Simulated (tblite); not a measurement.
**SiNH2F2 (SMILES N[Si](F)F) at GFN1-xTB (GBe ε = 24.5, born kernel p16)**

What is the adiabatic ionisation energy of SiNH2F2 at GFN1-xTB (GBe ε = 24.5, born kernel p16)? Input form: an ASE script.

The results are computed with tblite 0.8.0.

5 further runs of the same task are left out: 1 that didn't finish, 4 set aside as unsound or not needed.

## 1. The system as given

The species is SiNH2F2 (6 atoms), meant as a doublet with charge 0. SMILES: `N[Si](F)F`. The shape is built from the SMILES string. This is one conformer, not always the lowest. The run starts from this shape.

Bond lengths: N1–Si2 1.782 Å, Si2–F3 1.675 Å, Si2–F4 1.683 Å, N1–H5 1.028 Å, N1–H6 1.040 Å. Angles: N1–Si2–F3 113.5°, N1–Si2–F4 107.3°, F3–Si2–F4 112.4°, Si2–N1–H5 114.8°, Si2–N1–H6 110.1°, H5–N1–H6 114.9°.

## 2. A geometry optimisation at GFN1-xTB (GBe ε = 24.5, born kernel p16)

run.py reads:

```python
import json
import numpy as np
from ase import Atoms
from rdkit import Chem
from rdkit.Chem import AllChem
from tblite.ase import TBLite
from ase.units import kJ, mol as mol_
from ase.units import Debye
from ase.optimize import BFGS

mol = Chem.AddHs(Chem.MolFromSmiles('N[Si](F)F'))
AllChem.EmbedMolecule(mol, randomSeed=4786)
system = Atoms([a.GetSymbol() for a in mol.GetAtoms()], positions=mol.GetConformer().GetPositions())
start = system.get_positions()

system.calc = TBLite(
    method="GFN1-xTB",
    multiplicity=2,
    solvation=("gbe", 24.5, "p16"),
    verbosity=0,
)
opt = BFGS(system, trajectory="opt.traj", logfile="-")
done = opt.run(fmax=0.05, steps=200)
print("converged:", done, "after", opt.nsteps, "steps")
print(f"Potential energy: {system.get_potential_energy() / (kJ / mol_):.6f} kJ/mol")
print(f"Dipole: {np.linalg.norm(system.get_dipole_moment()) / Debye:.4f} D")
for a, q in zip(system, system.get_charges()):
    print(f"{a.symbol}{a.index + 1} {q:+.4f}")
print("Final positions (angstrom):")
for a in system:
    print(f"{a.symbol:<2} {a.x:12.6f} {a.y:12.6f} {a.z:12.6f}")
print(f"largest displacement {np.linalg.norm(system.positions - start, axis=1).max():.4f} angstrom")
json.dump(dict(energy=system.get_potential_energy(), forces=system.get_forces().tolist(), dipole=system.get_dipole_moment().tolist(), charges=system.get_charges().tolist(),
               symbols=system.get_chemical_symbols(), start=start.tolist(), final=system.positions.tolist(), success=bool(done)), open("results.json", "w"))
```

The run is started by

```bash
python run.py
```

The log of the run, shortened:

```text
[17:34:24] UFFTYPER: Unrecognized charge state for atom: 1
      Step     Time          Energy          fmax
BFGS:    0 hh:mm:ss     -449.590984        1.340361
BFGS:    1 hh:mm:ss     -449.665298        1.009229
BFGS:    2 hh:mm:ss     -449.757441        1.020349
BFGS:    3 hh:mm:ss     -449.779810        0.824900
BFGS:    4 hh:mm:ss     -449.817392        0.685364
BFGS:    5 hh:mm:ss     -449.829032        0.536337
BFGS:    6 hh:mm:ss     -449.841123        0.289229
BFGS:    7 hh:mm:ss     -449.847276        0.328616
BFGS:    8 hh:mm:ss     -449.854843        0.373029
BFGS:    9 hh:mm:ss     -449.860078        0.271883
BFGS:   10 hh:mm:ss     -449.863913        0.174057
BFGS:   11 hh:mm:ss     -449.865526        0.143128
BFGS:   12 hh:mm:ss     -449.867058        0.197987
BFGS:   13 hh:mm:ss     -449.868922        0.202672
BFGS:   14 hh:mm:ss     -449.870330        0.110930
BFGS:   15 hh:mm:ss     -449.871017        0.091200
BFGS:   16 hh:mm:ss     -449.871561        0.097343
BFGS:   17 hh:mm:ss     -449.872491        0.168112
BFGS:   18 hh:mm:ss     -449.874253        0.258382
BFGS:   19 hh:mm:ss     -449.877079        0.300139
BFGS:   20 hh:mm:ss     -449.880623        0.273967
BFGS:   21 hh:mm:ss     -449.884895        0.194711
BFGS:   22 hh:mm:ss     -449.889219        0.304834
BFGS:   23 hh:mm:ss     -449.895488        0.352114
BFGS:   24 hh:mm:ss     -449.861004        1.816271
BFGS:   25 hh:mm:ss     -449.904288        0.322001
BFGS:   26 hh:mm:ss     -449.912355        0.325379
[... 10 lines of this table left out ...]
BFGS:   37 hh:mm:ss     -450.027945        0.132443
BFGS:   38 hh:mm:ss     -450.030015        0.140770
BFGS:   39 hh:mm:ss     -450.031436        0.165136
BFGS:   40 hh:mm:ss     -450.033524        0.241163
BFGS:   41 hh:mm:ss     -450.035094        0.143556
BFGS:   42 hh:mm:ss     -450.035944        0.106697
BFGS:   43 hh:mm:ss     -450.036365        0.115535
BFGS:   44 hh:mm:ss     -450.037108        0.118154
BFGS:   45 hh:mm:ss     -450.038276        0.114049
BFGS:   46 hh:mm:ss     -450.040214        0.096244
BFGS:   47 hh:mm:ss     -450.042115        0.107286
BFGS:   48 hh:mm:ss     -450.042969        0.069842
BFGS:   49 hh:mm:ss     -450.043156        0.029227
converged: True after 49 steps
Potential energy: -43422.563687 kJ/mol
Dipole: 3.9160 D
N1 -0.4377
Si2 +0.5262
F3 -0.2602
F4 -0.2609
H5 +0.2162
H6 +0.2164
Final positions (angstrom):
N     -0.857703    -0.006733     0.105834
Si     0.777625     0.119713    -0.475170
F      1.508414     1.143496     0.528795
F      1.443980    -1.315675    -0.175096
H     -1.423017     0.820206     0.222437
H     -1.449300    -0.761007    -0.206801
largest displacement 0.9122 angstrom
```

It took 0.82 s on 1 thread of Intel Xeon Platinum 8375C at 2.90GHz (Ice Lake), shared host; peak memory 0.14 GiB.

Step by step:

```
step  energy from the first frame kept (eV)  largest force (eV/Å)
   0                                 0.0000                1.3404
   2                                -0.1665                1.0203
   4                                -0.2264                0.6854
   6                                -0.2501                0.2892
   8                                -0.2639                0.3730
  10                                -0.2729                0.1741
  12                                -0.2761                0.1980
  14                                -0.2793                0.1109
  16                                -0.2806                0.0973
  18                                -0.2833                0.2584
  20                                -0.2896                0.2740
  22                                -0.2982                0.3048
  24                                -0.2700                1.8163
  26                                -0.3214                0.3254
  28                                -0.2983                1.6211
  30                                -0.3672                0.9186
  32                                -0.4023                0.7503
  34                                -0.4204                0.3285
  36                                -0.4342                0.1734
  38                                -0.4390                0.1408
  40                                -0.4425                0.2412
  42                                -0.4450                0.1067
  44                                -0.4461                0.1182
  46                                -0.4492                0.0962
  48                                -0.4520                0.0698
  49                                -0.4522                0.0292
```

After the run. Bond lengths: N1–Si2 1.740 Å, Si2–F3 1.609 Å, Si2–F4 1.611 Å, N1–H5 1.008 Å, N1–H6 1.008 Å. Angles: N1–Si2–F3 105.3°, N1–Si2–F4 105.2°, F3–Si2–F4 105.2°, Si2–N1–H5 120.4°, Si2–N1–H6 120.1°, H5–N1–H6 108.7°.

## 3. The singlet cation

job.py reads:

```python
import json
import numpy as np
from ase import Atoms
from rdkit import Chem
from rdkit.Chem import AllChem
from tblite.ase import TBLite
from ase.units import kJ, mol as mol_
from ase.units import Debye
from ase.optimize import BFGS

mol = Chem.AddHs(Chem.MolFromSmiles('N[Si](F)F'))
AllChem.EmbedMolecule(mol, randomSeed=3658)
molecule = Atoms([a.GetSymbol() for a in mol.GetAtoms()], positions=mol.GetConformer().GetPositions())
start = molecule.get_positions()

molecule.calc = TBLite(
    method="GFN1-xTB",
    charge=1,
    multiplicity=1,
    solvation=("gbe", 24.5, "p16"),
    verbosity=0,
)
opt = BFGS(molecule, trajectory="opt.traj", logfile="-")
done = opt.run(fmax=0.05, steps=200)
print("converged:", done, "after", opt.nsteps, "steps")
print(f"Energy: {molecule.get_potential_energy() / (kJ / mol_):.6f} kJ/mol")
print(f"Dipole: {np.linalg.norm(molecule.get_dipole_moment()) / Debye:.4f} D")
print("Charges:", np.round(molecule.get_charges(), 4))
print("Final positions (angstrom):")
for a in molecule:
    print(f"{a.symbol:<2} {a.x:12.6f} {a.y:12.6f} {a.z:12.6f}")
print(f"largest displacement {np.linalg.norm(molecule.positions - start, axis=1).max():.4f} angstrom")
json.dump(dict(energy=molecule.get_potential_energy(), forces=molecule.get_forces().tolist(), dipole=molecule.get_dipole_moment().tolist(), charges=molecule.get_charges().tolist(),
               symbols=molecule.get_chemical_symbols(), start=start.tolist(), final=molecule.positions.tolist(), success=bool(done)), open("results.json", "w"))
```

The run is started by

```bash
python job.py
```

The log of the run:

```text
[17:34:23] UFFTYPER: Unrecognized charge state for atom: 1
      Step     Time          Energy          fmax
BFGS:    0 hh:mm:ss     -439.390716        2.799001
BFGS:    1 hh:mm:ss     -439.692344        1.923821
BFGS:    2 hh:mm:ss     -439.905419        2.325735
BFGS:    3 hh:mm:ss     -439.982265        0.676298
BFGS:    4 hh:mm:ss     -440.000505        0.529130
BFGS:    5 hh:mm:ss     -440.036013        0.622256
BFGS:    6 hh:mm:ss     -440.057864        0.630914
BFGS:    7 hh:mm:ss     -440.073840        0.404583
BFGS:    8 hh:mm:ss     -440.079203        0.289938
BFGS:    9 hh:mm:ss     -440.087271        0.400391
BFGS:   10 hh:mm:ss     -440.098896        0.529014
BFGS:   11 hh:mm:ss     -440.112791        0.529446
BFGS:   12 hh:mm:ss     -440.127452        0.415234
BFGS:   13 hh:mm:ss     -440.138138        0.240639
BFGS:   14 hh:mm:ss     -440.143443        0.256607
BFGS:   15 hh:mm:ss     -440.154451        0.384500
BFGS:   16 hh:mm:ss     -440.174177        0.837437
BFGS:   17 hh:mm:ss     -440.197474        0.949966
BFGS:   18 hh:mm:ss     -440.224150        0.437954
BFGS:   19 hh:mm:ss     -440.239736        0.503503
BFGS:   20 hh:mm:ss     -440.238983        0.782373
BFGS:   21 hh:mm:ss     -440.253189        0.826736
BFGS:   22 hh:mm:ss     -440.267459        0.404703
BFGS:   23 hh:mm:ss     -440.279880        0.267920
BFGS:   24 hh:mm:ss     -440.293318        0.537179
BFGS:   25 hh:mm:ss     -440.305322        0.715674
BFGS:   26 hh:mm:ss     -440.323992        0.649396
BFGS:   27 hh:mm:ss     -440.345958        0.479981
BFGS:   28 hh:mm:ss     -440.358712        0.152921
BFGS:   29 hh:mm:ss     -440.360229        0.403934
BFGS:   30 hh:mm:ss     -440.361943        0.270421
BFGS:   31 hh:mm:ss     -440.363237        0.097809
BFGS:   32 hh:mm:ss     -440.364129        0.086348
BFGS:   33 hh:mm:ss     -440.365633        0.095238
BFGS:   34 hh:mm:ss     -440.366403        0.072364
BFGS:   35 hh:mm:ss     -440.366874        0.047865
converged: True after 35 steps
Energy: -42488.944388 kJ/mol
Dipole: 1.1143 D
Charges: [-0.2695  0.8529 -0.0946 -0.0935  0.3021  0.3026]
Final positions (angstrom):
N     -0.913905    -0.028102     0.016920
Si     0.739621     0.033564    -0.032699
F      1.594611    -1.217900    -0.319664
F      1.528530     1.338401     0.191069
H     -1.439031    -0.885673    -0.090328
H     -1.509825     0.759711     0.234703
largest displacement 0.7929 angstrom
```

Wall time 0.82 s (1 thread of Intel Xeon Platinum 8375C at 2.90GHz (Ice Lake), shared host); peak memory 0.14 GiB.

The path in brief:

```
step  energy from the first frame kept (eV)  largest force (eV/Å)
   0                                 0.0000                2.7990
   2                                -0.5147                2.3257
   4                                -0.6098                0.5291
   6                                -0.6671                0.6309
   8                                -0.6885                0.2899
  10                                -0.7082                0.5290
  12                                -0.7367                0.4152
  14                                -0.7527                0.2566
  16                                -0.7835                0.8374
  18                                -0.8334                0.4380
  20                                -0.8483                0.7824
  22                                -0.8767                0.4047
  24                                -0.9026                0.5372
  26                                -0.9333                0.6494
  28                                -0.9680                0.1529
  30                                -0.9712                0.2704
  32                                -0.9734                0.0863
  34                                -0.9757                0.0724
  35                                -0.9762                0.0479
```

After the run. Bond lengths: N1–Si2 1.655 Å, Si2–F3 1.543 Å, Si2–F4 1.541 Å, N1–H5 1.011 Å, N1–H6 1.012 Å. Angles: N1–Si2–F3 121.9°, N1–Si2–F4 122.6°, F3–Si2–F4 115.5°, Si2–N1–H5 123.2°, Si2–N1–H6 124.5°, H5–N1–H6 112.2°.

## 4. Results

Level: GFN1-xTB (GBe ε = 24.5, born kernel p16).

```
                                                               quantity         value
                                   first shape: total energy at the end  -16.53878 Eh
                                             first shape: dipole moment        3.92 D
                                singlet cation: total energy at the end  -16.18318 Eh
adiabatic ionisation energy (to the singlet cation, no zero-point term)      9.676 eV
```

In words: No empirical shift is applied, and without it xTB methods put this difference several eV too high. The adiabatic ionisation energy (to the singlet cation, no zero-point term) is 9.68 eV (223 kcal/mol). The optimisation (first shape) took 49 steps and changed the energy by -0.452 eV. The optimisation (singlet cation) took 35 steps and changed the energy by -0.976 eV. Mulliken charges (singlet cation) run from -0.27 on N1 to +0.85 on Si2.
